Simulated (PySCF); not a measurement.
# RuN4H12 (+3): ligand-field states, part 3 of 3

PySCF 2.14.0. Atoms count from 0.

## 8. Ligand-field states: state-averaged CASSCF (angle to the S4 axis at 80°)

Job settings and geometry (Å):

```
{"job": {"kind": "lf", "basis": {"metal": "x2c-TZVPall", "ligand": "x2c-SVPall"}, "nevpt": true, "reuse": true}, "charge": 3, "metal": "Ru", "open_shell": "d5"}
Ru     0.000000     0.000000     0.000000
N      1.385765     1.385765     0.345560
H      1.541872     1.541872     1.341382
H      2.292510     1.138363    -0.050679
H      1.138363     2.292510    -0.050679
N     -1.385765    -1.385765     0.345560
H     -1.541872    -1.541872     1.341382
H     -2.292510    -1.138363    -0.050679
H     -1.138363    -2.292510    -0.050679
N     -1.385765     1.385765    -0.345560
H     -1.541872     1.541872    -1.341382
H     -2.292510     1.138363     0.050679
H     -1.138363     2.292510     0.050679
N      1.385765    -1.385765    -0.345560
H      1.541872    -1.541872    -1.341382
H      2.292510    -1.138363     0.050679
H      1.138363    -2.292510     0.050679
```

Method: state-averaged CASSCF of the metal d shell, SC-NEVPT2 on the averaged canonical orbitals, state-interaction spin-orbit coupling.

Log:

```text
basis functions 179, electrons 81, active (5e, 5o)
start from the orbitals of the previous structure
stage 1: DIIS on the effective Fock matrix, level shift 0.30
cycle   1  E = -4746.4273034816  dE = -4.746e+03  max|g| = 9.552e+00
cycle   2  E = -4751.0838819338  dE = -4.657e+00  max|g| = 4.359e-01
cycle   3  E = -4751.4136723428  dE = -3.298e-01  max|g| = 1.403e-01
cycle   4  E = -4751.4493758367  dE = -3.570e-02  max|g| = 5.729e-02
cycle   5  E = -4751.4588381205  dE = -9.462e-03  max|g| = 3.441e-02
cycle   6  E = -4751.4605173996  dE = -1.679e-03  max|g| = 1.842e-02
cycle   7  E = -4751.4608583361  dE = -3.409e-04  max|g| = 9.051e-03
cycle   8  E = -4751.4609386397  dE = -8.030e-05  max|g| = 4.594e-03
cycle   9  E = -4751.4609603079  dE = -2.167e-05  max|g| = 2.176e-03
cycle  10  E = -4751.4609648437  dE = -4.536e-06  max|g| = 1.016e-03
...
cycle  33  E = -4751.4609669664  dE = -1.337e-10  max|g| = 2.045e-05
cycle  34  E = -4751.4609669664  dE = -8.822e-11  max|g| = 1.844e-05
cycle  35  E = -4751.4609669666  dE = -1.110e-10  max|g| = 2.476e-05
cycle  36  E = -4751.4609669667  dE = -1.146e-10  max|g| = 1.983e-05
cycle  37  E = -4751.4609669668  dE = -1.201e-10  max|g| = 2.207e-05
cycle  38  E = -4751.4609669669  dE = -6.003e-11  max|g| = 2.145e-05
cycle  39  E = -4751.4609669669  dE = -9.913e-11  max|g| = 2.021e-05
cycle  40  E = -4751.4609669670  dE = -1.000e-10  max|g| = 1.892e-05
stage 2: quasi-Newton rotations from the point of smallest gradient
cycle  42  E = -4751.4609669674  dE = -9.777e-10  max|g| = 1.390e-05
cycle  43  E = -4751.4609669677  dE = -2.974e-10  max|g| = 4.622e-06
converged average energy = -4751.4609669677

 mult deg   label        CASSCF/cm-1   NEVPT2/cm-1
   4   1   4A2                 0.0           0.0
   4   2   4E               1867.1        2428.4
   4   1   4B2              3431.3        2811.4
   2   1   2A2             11790.1       10786.6
   2   2   2E              11841.8       11420.6
   2   2   2E              13412.5       11602.6
   2   1   2B1             12465.7       11745.3
   2   1   2B1             11755.4       11820.4
   2   1   2B2             13699.7       12283.6
   2   1   2A1             14754.4       13481.9
   2   2   2E              15762.9       14919.5
   2   1   2A1             19161.0       17416.6
   2   1   2A2             20055.6       17586.5
   2   1   2B2             20305.7       17991.4
   2   2   2E              19748.3       18058.7
   6   1   6A1             18885.6       27638.6
   2   1   2B1             31033.9       27777.2
   2   1   2A1             31935.9       29106.2
   2   2   2E              36338.9       32669.5
   4   1   4A1             38214.9       43598.8
   4   1   4A1             41566.9       47257.8
   4   2   4E              41638.2       47292.3
   4   1   4B1             41792.7       47591.3
   4   1   4B2             43210.6       48456.0
   4   2   4E              42862.3       48612.8
   4   1   4A1             43952.3       48839.4
   4   2   4E              48160.2       52756.1
   4   1   4B1             48675.8       52906.9
   2   1   2A1             50600.9       55286.4
   2   2   2E              50794.3       55343.9
   2   1   2B2             51050.9       55730.4
   2   1   2B1             53095.1       56515.7
   2   1   2B2             52843.7       57587.3
   2   2   2E              53672.5       57616.1
   4   1   4A2             54374.3       57656.7
   2   1   2A1             53988.7       57662.4
   2   1   2B2             55307.6       58323.6
   4   2   4E              56309.5       59358.0
   2   2   2E              57120.5       59575.9
   4   1   4B1             56656.1       59893.3
   2   1   2A1             59285.4       60848.7
   2   1   2B1             58351.5       60914.2
   2   2   2E              57703.4       61044.8
   2   1   2A2             57230.7       61077.8
   2   2   2E              59658.1       62075.3
   2   1   2B2             59302.0       62139.5
   2   1   2B1             62244.6       63319.4
   2   2   2E              61059.9       63388.8
   2   1   2A2             61167.5       63663.9
   2   1   2A2             65413.7       66537.8
   2   1   2A1             65565.1       66932.4
   2   2   2E              69253.3       69727.8
   2   1   2B1             70210.3       70686.3
   2   1   2B2             71991.1       72741.3
   2   1   2A1             72677.2       73128.9
   2   2   2E              73097.4       73410.7
   2   1   2A2             80417.7       79125.5
   2   1   2B2             91654.8       89427.5
   4   1   4A2             86476.3       95046.2
   4   2   4E              91459.1       97571.1

spin-orbit levels / cm-1
      0.00  x2  4A2 0.90 4E 0.08
     29.32  x2  4A2 0.95
   1976.75  x2  4E 0.54 4B2 0.43
   2125.34  x2  4E 0.67 4B2 0.31
   2303.35  x2  4E 0.87 4A2 0.07 4B2 0.06
   3010.46  x2  4E 0.98
   3497.36  x2  4B2 0.61 4E 0.37
   3930.43  x2  4B2 0.56 4E 0.42
  10648.41  x2  2A2 0.73 2E 0.20 2E 0.03
  10990.77  x2  2E 0.50 2B2 0.20 2B1 0.16
  11241.64  x2  2E 0.54 2E 0.31 2A1 0.10
  11415.01  x2  2B1 0.52 2E 0.25 2E 0.15
  12016.96  x2  2E 0.43 2E 0.31 2A2 0.19
  12160.76  x2  2B1 0.65 2B2 0.20 2E 0.07
  12623.39  x2  2B1 0.44 2E 0.28 2E 0.19
  13479.74  x2  2B2 0.47 2E 0.33 2E 0.10
  14134.47  x2  2A1 0.75 2E 0.11 2E 0.10
  15296.64  x2  2E 0.84 2B2 0.07 2B1 0.06
  15406.49  x2  2E 0.83 2A1 0.11
  17632.57  x2  2A1 0.88 2E 0.09
  18029.41  x2  2E 0.57 2B2 0.35 2E 0.05
  18141.66  x2  2A2 0.92 2E 0.03
  18811.91  x2  2E 0.87 2A1 0.10
  18981.20  x2  2B2 0.56 2E 0.38
  27871.09  x2  6A1 0.99
  27932.20  x2  6A1 0.99
  27962.77  x2  6A1 0.99
  28186.67  x2  2B1 0.97
  29571.79  x2  2A1 0.98
  32921.08  x2  2E 0.98
```

Run time: 24 s. Hardware: 1 thread of Intel Xeon Platinum 8488C, shared host; peak memory 0.46 GiB.

Warnings kept with the result: an active orbital is not mainly the metal shell.


## 9. Ligand-field states: state-averaged CASSCF (angle to the S4 axis at 90°)

Job settings and geometry (Å):

```
{"job": {"kind": "lf", "basis": {"metal": "x2c-TZVPall", "ligand": "x2c-SVPall"}, "nevpt": true, "reuse": true}, "charge": 3, "metal": "Ru", "open_shell": "d5"}
Ru     0.000000     0.000000     0.000000
N      1.407142     1.407142     0.000000
H      1.683153     1.683153     0.942357
H      2.260226     1.106079    -0.471179
H      1.106079     2.260226    -0.471179
N     -1.407142    -1.407142     0.000000
H     -1.683153    -1.683153     0.942357
H     -2.260226    -1.106079    -0.471179
H     -1.106079    -2.260226    -0.471179
N     -1.407142     1.407142     0.000000
H     -1.683153     1.683153     0.942357
H     -1.106079     2.260226    -0.471179
H     -2.260226     1.106079    -0.471179
N      1.407142    -1.407142     0.000000
H      1.683153    -1.683153     0.942357
H      1.106079    -2.260226    -0.471179
H      2.260226    -1.106079    -0.471179
```

Method: state-averaged CASSCF of the metal d shell, SC-NEVPT2 on the averaged canonical orbitals, state-interaction spin-orbit coupling.

Log:

```text
basis functions 179, electrons 81, active (5e, 5o)
start from the orbitals of the previous structure
stage 1: DIIS on the effective Fock matrix, level shift 0.30
cycle   1  E = -4725.0776879046  dE = -4.725e+03  max|g| = 1.148e+01
cycle   2  E = -4747.4714264426  dE = -2.239e+01  max|g| = 1.582e+00
cycle   3  E = -4750.8489506595  dE = -3.378e+00  max|g| = 4.120e-01
cycle   4  E = -4750.7282875418  dE =  1.207e-01  max|g| = 2.909e-01
cycle   5  E = -4750.9468565550  dE = -2.186e-01  max|g| = 1.867e-01
cycle   6  E = -4751.0819595343  dE = -1.351e-01  max|g| = 1.966e-01
cycle   7  E = -4751.3316381047  dE = -2.497e-01  max|g| = 2.347e-01
cycle   8  E = -4751.3966895377  dE = -6.505e-02  max|g| = 1.249e-01
cycle   9  E = -4751.4178743531  dE = -2.118e-02  max|g| = 7.625e-02
cycle  10  E = -4751.4319846586  dE = -1.411e-02  max|g| = 4.841e-02
cycle  11  E = -4751.4366462913  dE = -4.662e-03  max|g| = 2.300e-02
cycle  12  E = -4751.4372971726  dE = -6.509e-04  max|g| = 1.663e-02
cycle  13  E = -4751.4375222856  dE = -2.251e-04  max|g| = 1.010e-02
cycle  14  E = -4751.4376073658  dE = -8.508e-05  max|g| = 6.493e-03
cycle  15  E = -4751.4376484014  dE = -4.104e-05  max|g| = 4.102e-03
cycle  16  E = -4751.4376652045  dE = -1.680e-05  max|g| = 2.515e-03
cycle  17  E = -4751.4376711799  dE = -5.975e-06  max|g| = 1.595e-03
cycle  18  E = -4751.4376732325  dE = -2.053e-06  max|g| = 1.033e-03
cycle  19  E = -4751.4376740726  dE = -8.402e-07  max|g| = 6.221e-04
cycle  20  E = -4751.4376743341  dE = -2.615e-07  max|g| = 3.972e-04
cycle  21  E = -4751.4376744532  dE = -1.191e-07  max|g| = 2.470e-04
cycle  22  E = -4751.4376745006  dE = -4.742e-08  max|g| = 1.560e-04
cycle  23  E = -4751.4376745221  dE = -2.150e-08  max|g| = 1.014e-04
cycle  24  E = -4751.4376745318  dE = -9.723e-09  max|g| = 6.739e-05
cycle  25  E = -4751.4376745365  dE = -4.628e-09  max|g| = 4.696e-05
cycle  26  E = -4751.4376745385  dE = -2.008e-09  max|g| = 3.369e-05
cycle  27  E = -4751.4376745394  dE = -8.704e-10  max|g| = 2.431e-05
cycle  28  E = -4751.4376745398  dE = -4.147e-10  max|g| = 1.745e-05
cycle  29  E = -4751.4376745400  dE = -2.365e-10  max|g| = 1.293e-05
cycle  30  E = -4751.4376745402  dE = -1.528e-10  max|g| = 9.264e-06
converged average energy = -4751.4376745402

 mult deg   label        CASSCF/cm-1   NEVPT2/cm-1
   4   2   4E                  0.1           0.1
   4   1   4A2              -264.4         488.8
   4   1   4B1              3053.9        3223.5
   2   1   2B2              8479.0        7150.0
   2   2   2E              10080.4        9394.1
   2   1   2A2             12020.3       11927.1
   2   2   2E              13897.9       12389.4
   2   1   2B2             13556.6       13026.9
   2   1   2B1             13581.9       13155.9
   2   1   2A1             14989.9       13887.9
   2   2   2E              14888.4       14047.8
   2   1   2A1             17974.9       15780.2
   2   2   2E              19299.3       17571.4
   2   1   2A2             20170.7       18667.8
   2   1   2B1             20886.5       19251.1
   2   1   2A1             32736.1       29553.9
   2   1   2B2             32416.9       29628.3
   2   2   2E              35654.4       31649.8
   6   1   6A1             23775.6       33489.0
   4   1   4A1             42579.5       49045.5
   4   2   4E              46079.6       52851.3
   4   1   4A1             46732.3       53377.6
   4   2   4E              47073.6       53477.3
   4   1   4B2             46595.8       53655.0
   4   1   4A1             48981.7       55287.7
   4   1   4B1             49719.4       56081.7
   4   1   4B2             53883.7       59278.0
   2   1   2B1             54767.7       60120.9
   4   2   4E              54923.0       60664.4
   2   2   2E              55408.7       61083.2
   2   1   2A1             55881.4       61727.9
   2   1   2B2             57725.1       62521.5
   2   2   2E              57604.9       62528.7
   2   1   2B1             57135.7       62924.5
   2   2   2E              60213.7       63512.1
   2   1   2A1             58672.7       63969.3
   2   1   2B1             61039.6       65144.1
   4   1   4A2             60997.3       65504.2
   4   1   4B2             61990.6       66205.5
   2   1   2A1             63641.1       66586.2
   2   1   2B2             62909.2       66984.6
   2   1   2A2             62610.9       67761.2
   4   2   4E              63704.5       68054.5
   2   2   2E              64237.1       68682.8
   2   2   2E              65131.5       68798.2
   2   1   2B2             67001.4       69340.2
   2   2   2E              67142.8       71083.9
   2   1   2A2             67723.4       71356.9
   2   1   2B1             68937.7       73047.8
   2   1   2A1             70807.3       73571.7
   2   1   2A2             71662.5       73957.5
   2   1   2B2             74933.7       76847.6
   2   2   2E              76291.9       78293.5
   2   1   2A1             78190.7       79904.4
   2   1   2B1             78686.9       80719.4
   2   2   2E              81043.7       82642.5
   2   1   2A2             87274.3       87119.6
   2   1   2B1             99439.1       98260.2
   4   1   4A2             96492.6      106880.2
   4   1   4B1            105421.6      113874.9

spin-orbit levels / cm-1
      0.00  x2  4E 0.78 4A2 0.21
    430.43  x2  4E 0.69 4A2 0.23 4B1 0.05
    467.83  x2  4E 0.94
   1089.80  x2  4E 0.77 4A2 0.19
   1499.44  x2  4A2 0.56 4E 0.42
   1651.52  x2  4A2 0.76 4E 0.23
   4097.50  x2  4B1 0.94 4E 0.04
   4359.84  x2  4B1 0.91 4E 0.08
   7956.86  x2  2B2 0.87 2E 0.08
  10228.03  x2  2E 0.93
  10285.32  x2  2E 0.83 2B2 0.07 2B1 0.05
  12397.02  x2  2A2 0.65 2E 0.25 2E 0.04
  13070.88  x2  2E 0.65 2A2 0.12 2E 0.10
  13462.60  x2  2E 0.58 2B2 0.36
  13678.20  x2  2B2 0.30 2B1 0.25 2E 0.25
  14161.28  x2  2B1 0.51 2B2 0.27 2E 0.11
  14490.09  x2  2A1 0.39 2E 0.32 2A2 0.19
  15239.10  x2  2E 0.79 2B1 0.16
  15689.63  x2  2E 0.46 2A1 0.44 2A1 0.08
  16732.33  x2  2A1 0.85 2E 0.06 2E 0.05
  18567.43  x2  2E 0.81 2B1 0.11 2B2 0.05
  18835.71  x2  2E 0.93 2A1 0.05
  19748.20  x2  2A2 0.97
  20510.20  x2  2B1 0.87 2E 0.10
  30500.16  x2  2B2 0.90 2E 0.09
  30610.88  x2  2A1 0.99
  32642.18  x2  2E 0.90 2B2 0.09
  32928.68  x2  2E 0.99
  34311.59  x2  6A1 0.99
  34368.01  x2  6A1 0.99
```

Run time: 20 s. Hardware: 1 thread of Intel Xeon Platinum 8488C, shared host; peak memory 0.46 GiB.

Warnings kept with the result: an active orbital is not mainly the metal shell.


## 10. Ligand field across the series

From the NEVPT2 states (cm⁻¹; the spread is that of the fitted one-electron ligand-field levels):

```tsv
step	setting	ground state	next state	orbital spread	Racah B	ζ	μ(eff), 300 K
2	as given	2T2	6A1 at 8253	17813	593	854	1.34
3	angle to the S4 axis at 45	2B2	2B1 at 9287	23297	579	860	1.98
4	angle to the S4 axis at 50	2B2	2E at 6979	20478	602	856	1.89
5	angle to the S4 axis at 60	2E	4A2 at 5604	23773	598	857	1.51
6	angle to the S4 axis at 65	2E	4A2 at 1578	29730	587	867	1.93
7	angle to the S4 axis at 72	4A2	4B2 at 2678	39014	592	896	3.92
```

## 11. Summary of results

What follows sums up all 3 parts.

| quantity | value |
| --- | --- |
| spin-orbit constant ζ (step 2, state-averaged CASSCF) | 854 cm⁻¹ |
| ground multiplicity, μ(eff) at 300 K (step 2, 4 donors at 1.99 Å) | 2, 1.34 μB |
| ground multiplicity, μ(eff) at 300 K (step 3, 4 donors at 1.99 Å) | 2, 1.98 μB |
| ground multiplicity, μ(eff) at 300 K (step 4, 4 donors at 1.99 Å) | 2, 1.89 μB |
| ground multiplicity, μ(eff) at 300 K (step 5, 4 donors at 1.99 Å) | 2, 1.51 μB |
| ground multiplicity, μ(eff) at 300 K (step 6, 4 donors at 1.99 Å) | 2, 1.93 μB |
| ground multiplicity, μ(eff) at 300 K (step 7, 4 donors at 1.99 Å) | 4, 3.92 μB |

**Reading.** In step 2 the ground spin is not settled: NEVPT2 puts multiplicity 2 lowest, 8253 cm⁻¹ below multiplicity 6, and CASSCF favours 6. In step 2, χT goes from 0.04 at 2 K to 0.22 cm³ K/mol at 300 K, as higher levels fill or mix in. In step 4 the ground spin is not settled: NEVPT2 puts multiplicity 2 lowest, 11054 cm⁻¹ below multiplicity 4, and CASSCF favours 6. In step 5 the ground spin is not settled: NEVPT2 puts multiplicity 2 lowest, 5604 cm⁻¹ below multiplicity 4, and CASSCF favours 6. In step 6 the ground spin is not settled: NEVPT2 puts multiplicity 2 lowest, 1578 cm⁻¹ below multiplicity 4, and CASSCF favours 4. Steps 8, 9 are set aside: its active space failed the test for the metal's shell. The spread of the ligand-field levels runs from 17813 cm⁻¹ (as given) to 39014 cm⁻¹ (angle to the S4 axis at 72); μ(eff) at 300 K: 1.34 to 3.92 μB; the ground multiplicity changes (2, 4). The bonding is strongly covalent, and an active space of the metal's shell alone is small for it, so these values are rough.
